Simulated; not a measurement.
This script for energies of removing a hydrogen of H₆OSi₂, SMILES O[SiH2][SiH3] with the Python package of the program (0.2.0) holds a mistake.

`run_bde.py`
```python
import dft as az


def total_energy(molecule, charge=0, unpaired=0):
    calc = molecule.calculation().basis("cc-pVTZ").functional("pbe")
    if charge:
        calc = calc.charge(charge)
    if unpaired:
        calc = calc.spin("collinear", total=unpaired)
    report = calc.run(threads=1, backend="cpu").report
    if report["published_state_doubts"]:
        print("  doubts:", report["published_state_doubts"])
    return report["free_energy_ev"]

GEOMETRY = """
O    -1.63420    0.88420   -0.65830
Si   -0.05340    0.87320   -0.36360
Si    0.52800   -1.05020    0.75510
H    -1.88550    0.66560   -1.56260
H     0.63710    0.92410   -1.69610
H     0.32300    2.09930    0.41420
H     2.06100   -1.08950    0.98340
H     0.21410   -2.23640   -0.02920
H    -0.10150   -1.11670    2.14000
"""

def without(molecule, index):
    rest = az.Crystal.molecule()
    for i, site in enumerate(molecule.cartesian_sites):
        if i != index:
            rest = rest.atom(site.symbol, site.position_ang)
    return rest

molecule = az.Crystal.molecule()
for line in GEOMETRY.strip().splitlines():
    symbol, *xyz = line.split()
    molecule = molecule.atom(symbol, [float(v) for v in xyz])

whole = total_energy(molecule, 0)
hydrogen = total_energy(az.Crystal.molecule().atom("H", (0, 0, 0)), 0, 1)
print(f"E(molecule) = {whole:.5f} eV, E(H) = {hydrogen:.5f} eV")
for index in [3, 5, 8]:
    radical = total_energy(without(molecule, index), 0, 1)
    print(f"H{index}: homolysis {96.485332 * (radical + hydrogen - whole):.1f} kJ/mol")
    anion = total_energy(without(molecule, index), -1)
    print(f"H{index}: loss of a proton {96.485332 * (anion - whole):.1f} kJ/mol")
```

```console
$ python run_bde.py
Traceback (most recent call last):
  File "run_bde.py", line 39, in <module>
    whole = total_energy(molecule, 0)
  File "run_bde.py", line 5, in total_energy
    calc = molecule.calculation().basis("cc-pVTZ").functional("pbe")
           ~~~~~~~~~~~~~~~~~~~~~~~~~~~~^^^^^^^^^^^
  ...
dft.errors.InputError: .basis: cutoff (an energy: a number in eV, or e.g. 30 * az.Ry) is a number, got 'cc-pVTZ'
$ echo $?
1
```
(Library frames cut from the traceback.)

What is wrong, and how is it mended?

The fault: the basis name must go under gaussian=. The correction:

```diff
--- before
+++ after
@@ -4,3 +4,7 @@
 def total_energy(molecule, charge=0, unpaired=0):
-    calc = molecule.calculation().basis("cc-pVTZ").functional("pbe")
+    calc = (
+        molecule.calculation()
+        .basis(gaussian="cc-pVTZ")
+        .functional("pbe")
+    )
     if charge:
```

After the fix:

```console
$ python run_bde.py
E(molecule) = -17891.37008 eV, E(H) = -13.59534 eV
H3: homolysis 469.2 kJ/mol
H3: loss of a proton 1510.6 kJ/mol
H5: homolysis 367.1 kJ/mol
H5: loss of a proton 1617.3 kJ/mol
H8: homolysis 365.1 kJ/mol
H8: loss of a proton 1573.2 kJ/mol
```

What to keep in mind:
- Total energies depend on the basis set; only differences at equal settings carry meaning.
- The geometry is a force-field or estimated start, not a minimum of this method, and the basis set is short of its limit. All parts are taken at fixed geometry, without zero-point energy.
- Anions want diffuse functions, which this basis lacks.
- Run time: 43 s on 1 thread of Arm Neoverse V1, on a shared host, peak memory 0.27 GiB.
